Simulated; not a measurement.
# K2Ir: one candidate structure, part 2 of 3

Where does K2Ir go from the start given, anti-anatase type (I4_1/amd, No. 141)?

DFT PBE, scalar-relativistic, plane waves, PAW.

## 3. Coarse relaxation

Input file input.yaml:

```yaml
crystal:
  lattice:
    - [-2.6216677017, 2.6216677017, 6.5898405584]
    - [2.6216677017, -2.6216677017, 6.5898405584]
    - [2.6216677017, 2.6216677017, -6.5898405584]
  atoms:
    - { symbol: K, position: [0.2066, 0.2066, 0.0] }
    - { symbol: K, position: [0.9566, 0.4566, 0.5] }
    - { symbol: K, position: [0.5434, 0.0434, 0.5] }
    - { symbol: K, position: [0.7934, 0.7934, 0.0] }
    - { symbol: Ir, position: [0.0, 0.0, 0.0] }
    - { symbol: Ir, position: [0.75, 0.25, 0.5] }
basis:
  ecutwfc: 420
kpoints:
  mp_grid: { grid: [6, 6, 6] }
hamiltonian:
  xc: pbe
scf:
  occupations: { method: gaussian, width: 0.1 }
  lower_state_search: "off"
output:
  forces: true
  stress: true
  eigenvalues: true
relax:
  adjacent_minimum: "off"
  f_tol: 0.04
  max_steps: 70
  cell: { stress_tol: 0.4 }
```

Started as:

```
> dft run input.yaml --threads 1 --pin off --max-ram 2560MiB --backend cpu --events-out ev --progress --plain --runs-dir out
```

The log of the run:

```text
Warning: RAYON_NUM_THREADS=1 ignored (pool sized by the plan → 1); use --threads N
basis.fft_grid_basis auto: the FFT boxes are laid along the combinations [[1, 0, 1], [0, 1, 1], [0, 0, 1]] of the cell's own vectors, 5.243, 5.243 and 7.561 Å long. The dense box has 36×36×54 points. Along the cell's own vectors, as sized, it would have 54×54×54, 2.25 times as many. Of the 16 symmetry operations that the crystal satisfies within crystal.symmetry.tolerance (time reversal apart; of a slab, those that keep its plane) the dense box along the cell's own vectors carries 16, and the one as laid loses 12 of those. basis.fft_grid_basis: typed keeps the cell's own vectors: state it where this run's energies or levels are differenced outside the engine with another run's, or held beside a run that keeps those vectors.
Engine: dft, aarch64-unknown-linux-gnu
Pseudopotentials: kind: paw
Pseudopotential: K, paw, valence charge 9, recommended cutoff 420 eV (normal), K.paw
Pseudopotential: Ir, paw, valence charge 17, recommended cutoff 420 eV (normal), Ir.paw
Functional definition: PBE
  parameter kappa = 0.804
  parameter beta = 0.06672455060314922
  exchange = pbe_x(kappa = kappa, mu = beta*pi^2/3)
  correlation = pbe_c(beta = beta)
Crystal: 6 atoms, lattice volume = 181.172 Å³
Basis set: ecut = 420 eV, 3559 PW (Γ), FFT grids on a1+a3, a2+a3, a3, exchange–correlation on 72×72×108 points (8 copies of the dense FFT grid, shifted against one another)
Bands: 42, of which v1, the nominal top of the filled ones, is band 35 counted from 1 (34 counted from 0)
Symmetry: 16 space group operations
Space group: I41/amd (ITA 141), of the structure as read, at distance tolerance 5.7e-5 Å
k-points: 30 of 216
Non-local potential: K, projectors of the file, l = 0: 3, l = 1: 2, l = 2: 2
Non-local potential: Ir, projectors of the file, l = 0: 3, l = 1: 2, l = 2: 2, l = 3: 1
PAW form: soft (Blöchl's): semilocal exchange-correlation on the pseudo side does not see the compensation charge
PAW one-centre angular grid: K, 110 points (default); XC on 64 Gauss nodes
PAW one-centre angular grid: Ir, 590 points (default); XC on 64 Gauss nodes
Initial density: superposition of atomic densities (neutral atoms: chi_scale 0, normalization atom), corrected by the library's trained network
Initial wavefunctions: pseudopotential atomic-orbital guess
Functional: x = pbe(κ = 0.804, μ = 0.2195149727645171), c = pbe(β = 0.06672455060314922)
SCF iter   1: F=—  HF=-30011.620797 eV  |F-HF|=—  |Δ(HF+E_count)|=         —  Δρ=1.13e-2  dr2=1.83e-1  ethr=1.77e-3  ⟨swp⟩=6.3  Hψ=4826  notcnv=0
preconditioner: auto → LDOS  [metal: Δε(μ)=0.011 eV  Ē_g=10.085 eV  σ=0.100 eV  W_gap=0.06  n_scr=32 (ndim 8)  ℏωp=18.7 eV  f_vac=0.234  D(μ)=10.43/eV (n_scr^D=102)  β→1.0]
SCF iter   2: F=—  HF=-30011.661022 eV  |F-HF|=—  |Δ(HF+E_count)|=   4.02e-2  Δρ=1.73e-2  dr2=3.72e-1  ethr=2.61e-4  ⟨swp⟩=2.0  Hψ=2532  notcnv=0  defer=48
SCF iter   3: F=—  HF=-30011.604985 eV  |F-HF|=—  |Δ(HF+E_count)|=   5.60e-2  Δρ=5.98e-3  dr2=5.30e-2  ethr=2.61e-4  ⟨swp⟩=1.0  Hψ=1212  notcnv=0  defer=48
SCF iter   4: F=—  HF=-30011.598363 eV  |F-HF|=—  |Δ(HF+E_count)|=   6.62e-3  Δρ=1.79e-3  dr2=6.33e-3  ethr=7.57e-5  ⟨swp⟩=1.1  Hψ=1216  notcnv=0  defer=48
SCF iter   5: F=—  HF=-30011.597589 eV  |F-HF|=—  |Δ(HF+E_count)|=   7.74e-4  Δρ=7.91e-4  dr2=7.44e-4  ethr=9.05e-6  ⟨swp⟩=2.0  Hψ=1834  notcnv=0  defer=48
SCF iter   6: F=—  HF=-30011.597556 eV  |F-HF|=—  |Δ(HF+E_count)|=   3.33e-5  Δρ=1.27e-4  dr2=2.34e-5  ethr=1.06e-6  ⟨swp⟩=2.0  Hψ=1902  notcnv=0  defer=48
SCF iter   7: F=—  HF=-30011.597758 eV  |F-HF|=—  |Δ(HF+E_count)|=   2.03e-4  Δρ=5.98e-5  dr2=4.53e-6  ethr=3.34e-8  ⟨swp⟩=2.0  Hψ=1901  notcnv=0  defer=45
SCF iter   8: F=—  HF=-30011.597759 eV  |F-HF|=—  |Δ(HF+E_count)|=   1.33e-6  Δρ=1.48e-5  dr2=3.91e-7  ethr=6.47e-9  ⟨swp⟩=2.0  Hψ=1513  notcnv=0  defer=45
SCF iter   9: F=-30011.597759 eV  HF=-30011.597759 eV  |F-HF|=3.71e-9  |Δ(HF+E_count)|=   3.47e-8  Δρ=3.21e-6  dr2=1.86e-8  ethr=1.43e-10  ⟨swp⟩=9.4  Hψ=4803  notcnv=0
SCF 1 converged in 9 iterations: F = -30011.597759 eV  dr2 = 1.86e-8
relax step   1: F+E_penalty+E_count = -30011.59775945 eV  Δ(F+E_penalty+E_count) = +0.000e0 eV  max|allowed force component| = 1.001e0 eV/Å  Δτ_max = 0.0000 Å  P = +11.438 GPa  Ω = 181.172 Å³  (9 SCF iters, dr2 threshold 1.00e-7 eV, accepted)
Crystal: 6 atoms, lattice volume = 208.015 Å³
Basis set: ecut = 420 eV, 4031 PW (Γ), FFT grids on a1+a3, a2+a3, a3, exchange–correlation on 72×72×108 points (8 copies of the dense FFT grid, shifted against one another)
Initial density: handed on by an earlier stage of this run
Initial wavefunctions: those handed on with the density
iter 1 solved again at ethr=1.19e-3 eV; its pass at ethr=3.10e-3 eV (dr2=8.32e-1 eV) is discarded
SCF iter   1: F=—  HF=-30013.478339 eV  |F-HF|=—  |Δ(HF+E_count)|=         —  Δρ=1.63e-2  dr2=8.06e-1  ethr=1.19e-3  ⟨swp⟩=1.0  Hψ=5821  notcnv=0
preconditioner: auto → LDOS  [metal: Δε(μ)=0.003 eV  Ē_g=9.829 eV  σ=0.100 eV  W_gap=0.02  n_scr=32 (ndim 8)  ℏωp=17.5 eV  f_vac=0.261  D(μ)=21.75/eV (n_scr^D=308)  β→1.0]
SCF iter   2: F=—  HF=-30013.496216 eV  |F-HF|=—  |Δ(HF+E_count)|=   1.79e-2  Δρ=2.20e-2  dr2=6.16e-1  ethr=1.15e-3  ⟨swp⟩=2.2  Hψ=2168  notcnv=0
SCF iter   3: F=—  HF=-30013.366655 eV  |F-HF|=—  |Δ(HF+E_count)|=   1.30e-1  Δρ=8.26e-3  dr2=1.19e-1  ethr=8.80e-4  ⟨swp⟩=2.0  Hψ=1582  notcnv=0  defer=34
SCF iter   4: F=—  HF=-30013.361230 eV  |F-HF|=—  |Δ(HF+E_count)|=   5.42e-3  Δρ=6.17e-3  dr2=5.48e-2  ethr=1.70e-4  ⟨swp⟩=2.0  Hψ=1721  notcnv=0  defer=39
SCF iter   5: F=—  HF=-30013.354185 eV  |F-HF|=—  |Δ(HF+E_count)|=   7.05e-3  Δρ=1.59e-3  dr2=6.77e-3  ethr=7.82e-5  ⟨swp⟩=1.0  Hψ=1215  notcnv=0  defer=39
SCF iter   6: F=—  HF=-30013.354121 eV  |F-HF|=—  |Δ(HF+E_count)|=   6.42e-5  Δρ=3.33e-4  dr2=2.19e-4  ethr=9.68e-6  ⟨swp⟩=2.1  Hψ=1550  notcnv=0  defer=39
SCF iter   7: F=—  HF=-30013.354390 eV  |F-HF|=—  |Δ(HF+E_count)|=   2.69e-4  Δρ=2.67e-4  dr2=9.44e-5  ethr=3.13e-7  ⟨swp⟩=2.0  Hψ=1929  notcnv=0  defer=39
SCF iter   8: F=-30013.354384 eV  HF=-30013.354384 eV  |F-HF|=3.51e-7  |Δ(HF+E_count)|=   5.82e-6  Δρ=1.63e-5  dr2=4.00e-7  ethr=8.57e-10  ⟨swp⟩=9.1  Hψ=6028  notcnv=0
SCF 2 converged in 8 iterations: F = -30013.354384 eV  dr2 = 4.00e-7
relax step   2: F+E_penalty+E_count = -30013.35438414 eV  Δ(F+E_penalty+E_count) = -1.757e0 eV  max|allowed force component| = 4.073e-1 eV/Å  Δτ_max = 0.1058 Å  P = +6.441 GPa  Ω = 208.015 Å³  energy of the carried Pulay correction = -1.705e-3 eV  (8 SCF iters, dr2 threshold 6.00e-7 eV, accepted)
Crystal: 6 atoms, lattice volume = 233.551 Å³
Basis set: ecut = 420 eV, 4567 PW (Γ), FFT grids on a1+a3, a2+a3, a3, exchange–correlation on 72×72×108 points (8 copies of the dense FFT grid, shifted against one another)
iter 1 solved again at ethr=4.77e-4 eV; its pass at ethr=3.10e-3 eV (dr2=3.34e-1 eV) is discarded
SCF iter   1: F=—  HF=-30014.275031 eV  |F-HF|=—  |Δ(HF+E_count)|=         —  Δρ=1.18e-2  dr2=3.20e-1  ethr=4.77e-4  ⟨swp⟩=1.0  Hψ=5656  notcnv=0
preconditioner: auto → LDOS  [metal: Δε(μ)=0.004 eV  Ē_g=9.681 eV  σ=0.100 eV  W_gap=0.02  n_scr=36 (ndim 8)  ℏωp=16.5 eV  f_vac=0.282  D(μ)=26.56/eV (n_scr^D=378)  β→1.0]
SCF iter   2: F=—  HF=-30014.449500 eV  |F-HF|=—  |Δ(HF+E_count)|=   1.74e-1  Δρ=2.79e-2  dr2=9.70e-1  ethr=4.57e-4  ⟨swp⟩=2.2  Hψ=2466  notcnv=0  recentre
SCF iter   3: F=—  HF=-30014.229766 eV  |F-HF|=—  |Δ(HF+E_count)|=   2.20e-1  Δρ=2.71e-3  dr2=1.97e-2  ethr=4.57e-4  ⟨swp⟩=3.0  Hψ=2635  notcnv=0  defer=29
SCF iter   4: F=—  HF=-30014.229859 eV  |F-HF|=—  |Δ(HF+E_count)|=   9.21e-5  Δρ=3.08e-3  dr2=1.42e-2  ethr=2.82e-5  ⟨swp⟩=2.0  Hψ=1592  notcnv=0  defer=35
SCF iter   5: F=—  HF=-30014.228208 eV  |F-HF|=—  |Δ(HF+E_count)|=   1.65e-3  Δρ=8.88e-4  dr2=1.77e-3  ethr=2.02e-5  ⟨swp⟩=1.0  Hψ=1212  notcnv=0  defer=35
SCF iter   6: F=—  HF=-30014.228163 eV  |F-HF|=—  |Δ(HF+E_count)|=   4.57e-5  Δρ=2.25e-4  dr2=1.17e-4  ethr=2.52e-6  ⟨swp⟩=2.5  Hψ=1847  notcnv=0  defer=35
SCF iter   7: F=—  HF=-30014.228270 eV  |F-HF|=—  |Δ(HF+E_count)|=   1.08e-4  Δρ=2.21e-4  dr2=7.56e-5  ethr=1.67e-7  ⟨swp⟩=2.0  Hψ=1922  notcnv=0  defer=35
SCF iter   8: F=-30014.228266 eV  HF=-30014.228266 eV  |F-HF|=1.87e-7  |Δ(HF+E_count)|=   4.18e-6  Δρ=1.51e-5  dr2=3.17e-7  ethr=8.57e-10  ⟨swp⟩=9.0  Hψ=6120  notcnv=0
SCF 3 converged in 8 iterations: F = -30014.228266 eV  dr2 = 3.17e-7
relax step   3: F+E_penalty+E_count = -30014.22826628 eV  Δ(F+E_penalty+E_count) = -8.739e-1 eV  max|allowed force component| = 1.401e-1 eV/Å  Δτ_max = 0.0622 Å  P = +3.344 GPa  Ω = 233.551 Å³  energy of the carried Pulay correction = -3.124e-3 eV  (8 SCF iters, dr2 threshold 6.00e-7 eV, accepted)
[... from here on, the SCF cycles and remarks between the steps are left out ...]
relax step   4: F+E_penalty+E_count = -30014.60664939 eV  Δ(F+E_penalty+E_count) = -3.784e-1 eV  max|allowed force component| = 2.162e-2 eV/Å  Δτ_max = 0.0251 Å  P = +0.905 GPa  Ω = 259.508 Å³  energy of the carried Pulay correction = -4.401e-3 eV  (8 SCF iters, dr2 threshold 6.00e-7 eV, accepted)
relax step   5: F+E_penalty+E_count = -30014.64096033 eV  Δ(F+E_penalty+E_count) = -3.431e-2 eV  max|allowed force component| = 5.399e-3 eV/Å  Δτ_max = 0.0062 Å  P = -0.093 GPa  Ω = 270.902 Å³  energy of the carried Pulay correction = -4.916e-3 eV  (6 SCF iters, dr2 threshold 6.00e-7 eV, accepted)
relax step   6: F+E_penalty+E_count = -30014.78401068 eV  Δ(F+E_penalty+E_count) = -1.431e-1 eV  max|allowed force component| = 4.754e-3 eV/Å  Δτ_max = 0.0000 Å  P = +0.906 GPa  Ω = 270.902 Å³  stress off target by 1.14e0 GPa  SCF on the basis re-selected at this cell (its energy is not comparable with the rows above)  (8 SCF iters)
relax step   7: F+E_penalty+E_count = -30014.83740910 eV  Δ(F+E_penalty+E_count) = -5.340e-2 eV  max|allowed force component| = 1.556e-2 eV/Å  Δτ_max = 0.0097 Å  P = +0.425 GPa  Ω = 282.485 Å³  energy of the carried Pulay correction = -6.570e-4 eV  (8 SCF iters, dr2 threshold 6.00e-7 eV, accepted)
relax step   8: F+E_penalty+E_count = -30014.85838868 eV  Δ(F+E_penalty+E_count) = -2.098e-2 eV  max|allowed force component| = 4.927e-3 eV/Å  Δτ_max = 0.0550 Å  P = +0.033 GPa  Ω = 297.587 Å³  energy of the carried Pulay correction = -2.082e-3 eV  (8 SCF iters, dr2 threshold 6.00e-7 eV, accepted)
relax step   9: F+E_penalty+E_count = -30014.85890689 eV  Δ(F+E_penalty+E_count) = -5.182e-4 eV  max|allowed force component| = 1.222e-3 eV/Å  Δτ_max = 0.0076 Å  P = +0.003 GPa  Ω = 299.051 Å³  energy of the carried Pulay correction = -2.229e-3 eV  (8 SCF iters, accepted)
relax step  10: F+E_penalty+E_count = -30014.85978697 eV  Δ(F+E_penalty+E_count) = -8.801e-4 eV  max|allowed force component| = 1.285e-3 eV/Å  Δτ_max = 0.0295 Å  P = -0.031 GPa  Ω = 302.292 Å³  energy of the carried Pulay correction = -2.554e-3 eV  (9 SCF iters, accepted)
iter 1 solved again at ethr=4.61e-7 eV; its pass at ethr=3.10e-3 eV (dr2=3.23e-4 eV) is discarded
SCF iter   1: F=—  HF=-30014.845329 eV  |F-HF|=—  |Δ(HF+E_count)|=         —  Δρ=2.45e-4  dr2=7.17e-5  ethr=4.61e-7  ⟨swp⟩=3.0  Hψ=7675  notcnv=0
preconditioner: auto → LDOS  [metal: Δε(μ)=0.002 eV  Ē_g=9.475 eV  σ=0.100 eV  W_gap=0.01  n_scr=36 (ndim 8)  ℏωp=14.5 eV  f_vac=0.330  D(μ)=32.48/eV (n_scr^D=446)  β→1.0]
SCF iter   2: F=—  HF=-30014.860714 eV  |F-HF|=—  |Δ(HF+E_count)|=   1.54e-2  Δρ=4.75e-5  dr2=2.15e-5  ethr=1.02e-7  ⟨swp⟩=2.0  Hψ=1994  notcnv=0
SCF iter   3: F=—  HF=-30014.860663 eV  |F-HF|=—  |Δ(HF+E_count)|=   5.09e-5  Δρ=3.53e-5  dr2=7.75e-6  ethr=3.07e-8  ⟨swp⟩=2.0  Hψ=1465  notcnv=0
SCF iter   4: F=—  HF=-30014.860729 eV  |F-HF|=—  |Δ(HF+E_count)|=   6.62e-5  Δρ=5.96e-5  dr2=9.01e-6  ethr=1.11e-8  ⟨swp⟩=2.0  Hψ=1430  notcnv=0
SCF iter   5: F=—  HF=-30014.860639 eV  |F-HF|=—  |Δ(HF+E_count)|=   9.02e-5  Δρ=2.06e-5  dr2=1.75e-6  ethr=1.11e-8  ⟨swp⟩=1.0  Hψ=1260  notcnv=0
SCF iter   6: F=—  HF=-30014.860651 eV  |F-HF|=—  |Δ(HF+E_count)|=   1.21e-5  Δρ=8.56e-6  dr2=2.79e-7  ethr=2.50e-9  ⟨swp⟩=2.0  Hψ=1594  notcnv=0
SCF iter   7: F=—  HF=-30014.860666 eV  |F-HF|=—  |Δ(HF+E_count)|=   1.55e-5  Δρ=2.78e-6  dr2=5.84e-8  ethr=3.99e-10  ⟨swp⟩=2.0  Hψ=1499  notcnv=0
SCF iter   8: F=—  HF=-30014.860667 eV  |F-HF|=—  |Δ(HF+E_count)|=   2.41e-7  Δρ=1.34e-6  dr2=1.66e-8  ethr=8.34e-11  ⟨swp⟩=1.7  Hψ=1349  notcnv=0
SCF iter   9: F=-30014.860667 eV  HF=-30014.860667 eV  |F-HF|=5.02e-10  |Δ(HF+E_count)|=   3.07e-8  Δρ=1.74e-7  dr2=2.48e-10  ethr=5.49e-12  ⟨swp⟩=2.2  Hψ=4052  notcnv=0
SCF 11 converged in 9 iterations: F = -30014.860667 eV  dr2 = 2.48e-10
relax step  11: F+E_penalty+E_count = -30014.86066672 eV  Δ(F+E_penalty+E_count) = -8.798e-4 eV  max|allowed force component| = 1.294e-3 eV/Å  Δτ_max = 0.0000 Å  P = -0.041 GPa  Ω = 302.292 Å³  stress off target by 5.68e-2 GPa  SCF on the basis re-selected at this cell (its energy is not comparable with the rows above)  (9 SCF iters)
basis re-selected at this cell: Δ(F+E_penalty+E_count) = -8.798e-4 eV, ΔP = -0.010 GPa vs the last step (what re-selecting the basis moved, of the pressure what is left beyond the Pulay correction that the steps carried, after the strain that the cell walked since its last selection, with what the two solves' SCF thresholds leave and, on support functions, any second-order correction that the steps lacked; it is no measure of the basis error at this ecutwfc). This SCF's stress stands 5.68e-2 GPa from its target on what of the cell is left free (relax.cell.stress_tol is 4.00e-1 GPa) and its largest allowed force component is 1.29e-3 eV/Å (relax.f_tol is 4.00e-2 eV/Å): within both
SCF converged after 9 iterations
Free energy (F): -30014.860667 eV
Harris-Foulkes:  -30014.860667 eV  (|F-HF|=5.02e-10)
Internal energy: -30014.698297 eV  (E = F + TS)
E sigma→0 (E₀):  -30014.779482 eV
Entropy (-TS):   -0.162369 eV (-27.062 meV/atom)
Fermi energy:    2.978008 eV
--- Per-component energies (eV) ---
  E_band       = -1292.666531
  E_kinetic    = 2263.745834
  E_local      = -9204.165760  (includes V_loc(G=0)·N_el)
  E_nonlocal   = 207.161175
  E_hartree    = 3636.950782
  E_xc         = -1069.114766
  E_vxc        = -1249.086113  (∫ρ·V_xc dr)
  E_paw        = -21577.263594  (= ΣΔE_a)
  E_vpaw       = -584.224796  (= ΣTr[D̂ρ^β])
  E_aug_tail   = 0.000110  (compensation charges beyond the density's cutoff)
  E_ewald      = -4272.012079
  E_smearing   = -0.162369  (= −TS)
  E_closure    = 0.000000  (closes the sum)
  Σ components = -30014.860667   (vs F -30014.860667, Δ=0.00e0)
--- Forces (eV/Å), atoms counted from 1 ---
  atom   1  K     -0.00000000     0.00000000    -0.00129427
  atom   2  K      0.00000000     0.00000000    -0.00129427
  atom   3  K      0.00000000     0.00000000     0.00129427
  atom   4  K      0.00000000     0.00000000     0.00129427
  atom   5  Ir     0.00000000     0.00000000     0.00000000
  atom   6  Ir     0.00000000    -0.00000000     0.00000000
  max |Σ_I F_I| component: 3.42e-18 eV/Å
--- Stress (GPa, compression-positive) ---
       -0.056771      -0.000000       0.000000
       -0.000000      -0.056771      -0.000000
        0.000000      -0.000000      -0.009928
  P = ⅓ Tr σ = -0.0412 GPa (-0.412 kbar)
--- Band table (eV; the first three rows and the last of 30) ---
  k-point 0: bands = ["-86.5612", "-86.5612", "-43.5206", "-43.5204", "-43.5018", "-43.5018", "-43.5017", "-43.5017", "-27.3826", "-27.3770", "-27.3740", "-27.3715", "-10.9900", "-10.9900", "-10.9768", "-10.9768", "-10.9274", "-10.9046", "-10.8849", "-10.8610", "-10.8610", "-10.8528", "-10.7922", "-10.7922", "0.5764", "1.8616", "2.6450", "2.6585", "2.7164", "2.7164", "2.7298", "2.8359", "2.8388", "2.8726", "2.8789", "2.8789", "4.6803", "4.9529", "5.9564", "6.0357", "6.0357", "6.0457"]
  k-point 1: bands = ["-86.5612", "-86.5612", "-43.5206", "-43.5204", "-43.5018", "-43.5018", "-43.5017", "-43.5017", "-27.3814", "-27.3770", "-27.3740", "-27.3723", "-10.9955", "-10.9833", "-10.9830", "-10.9705", "-10.9227", "-10.9076", "-10.9055", "-10.8677", "-10.8480", "-10.8439", "-10.8071", "-10.7925", "0.7795", "1.9721", "2.6503", "2.6800", "2.7082", "2.7238", "2.8254", "2.8273", "2.8504", "2.8568", "2.8817", "2.8862", "4.7034", "4.7727", "5.3558", "5.4951", "5.5315", "6.5103"]
  k-point 2: bands = ["-86.5612", "-86.5612", "-43.5206", "-43.5205", "-43.5018", "-43.5017", "-43.5017", "-43.5017", "-27.3786", "-27.3767", "-27.3744", "-27.3740", "-11.0051", "-10.9972", "-10.9684", "-10.9600", "-10.9313", "-10.9155", "-10.9117", "-10.8807", "-10.8403", "-10.8311", "-10.8252", "-10.7952", "1.3060", "2.1144", "2.6609", "2.7174", "2.7597", "2.7644", "2.7812", "2.8835", "2.9065", "2.9124", "2.9127", "2.9318", "4.4559", "4.4763", "4.6145", "5.3131", "5.6668", "5.9180"]
  k-point 29: bands = ["-86.5612", "-86.5612", "-43.5205", "-43.5205", "-43.5018", "-43.5018", "-43.5017", "-43.5017", "-27.3802", "-27.3802", "-27.3724", "-27.3724", "-10.9930", "-10.9930", "-10.9745", "-10.9745", "-10.9145", "-10.9145", "-10.8705", "-10.8705", "-10.8590", "-10.8590", "-10.7935", "-10.7935", "1.1349", "1.1349", "2.6007", "2.6007", "2.6475", "2.6475", "2.7475", "2.7475", "2.8673", "2.8673", "3.0193", "3.0193", "4.6336", "4.6336", "5.5614", "5.5614", "6.8954", "6.8954"]
--- Relaxed structure (9 steps of the walk, 9 accepted, 2 SCFs on fresh bases) ---
  F+E_penalty+E_count = -30014.86066672 eV   max|allowed force component| = 1.294e-3 eV/Å   (the final SCF, on the basis selected at the relaxed cell)
  cell:  # Å, volume = 302.2920 Å³
    - [-3.1615031070074595, 3.1615031070074595, 7.561003702054367]
    - [3.1615031070074595, -3.1615031070074595, 7.561003702054367]
    - [3.1615031070074595, 3.1615031070074595, -7.561003702054367]
  atoms:
    - { symbol: K, position: [0.21399178911351116, 0.21399178911351116, 2.165916646326783e-35] }
    - { symbol: K, position: [0.9639917891135112, 0.46399178911351124, 0.49999999999999994] }
    - { symbol: K, position: [0.5360082108864888, 0.03600821088648887, 0.49999999999999994] }
    - { symbol: K, position: [0.7860082108864889, 0.7860082108864889, -2.82988705145519e-38] }
    - { symbol: Ir, position: [-5.484210444229355e-19, -5.484210444229358e-19, -2.683444048320606e-34] }
    - { symbol: Ir, position: [0.7499999999999999, 0.24999999999999997, 0.49999999999999994] }
```

Wall time 3.1 min (1 thread of Arm Neoverse V2, shared host); peak memory 0.64 GiB.

Step by step:

| step | energy from step 1 (eV/cell) | largest force component (eV/Å) | pressure (GPa) | volume (Å³) |
| --- | --- | --- | --- | --- |
| 1 | 0.0000 | 1.0015 | 11.44 | 181.17 |
| 2 | -1.7566 | 0.4073 | 6.44 | 208.01 |
| 3 | -2.6305 | 0.1401 | 3.34 | 233.55 |
| 4 | -3.0089 | 0.0216 | 0.91 | 259.51 |
| 5 | -3.0432 | 0.0054 | -0.09 | 270.90 |
| 6 | -3.1863 | 0.0048 | 0.91 | 270.90 |
| 7 | -3.2396 | 0.0156 | 0.43 | 282.49 |
| 8 | -3.2606 | 0.0049 | 0.03 | 297.59 |
| 9 | -3.2611 | 0.0012 | 0.00 | 299.05 |
| 10 | -3.2620 | 0.0013 | -0.03 | 302.29 |
| 11 | -3.2629 | 0.0013 | -0.04 | 302.29 |

Step 1 is the start. Steps 6, 11 each repeat the geometry before them on a plane-wave basis chosen anew, so the energy can jump there without any move.

Lengths and angles in the start's conventional setting:

|  | before | after | change |
| --- | --- | --- | --- |
| a (Å) | 5.243 | 6.323 | +20.6 % |
| b (Å) | 5.243 | 6.323 | +20.6 % |
| c (Å) | 13.180 | 15.122 | +14.7 % |
| volume (Å³/atom) | 30.20 | 50.38 | +66.9 % |
| shortest distance (Å) | 2.683 | 3.208 | +19.6 % |
| space group (0.01 Å) | I4_1/amd | I4_1/amd | same |

The run keeps the 16 symmetry operations of the start, so it could not have lowered the symmetry.

[end of part 2 of 3]
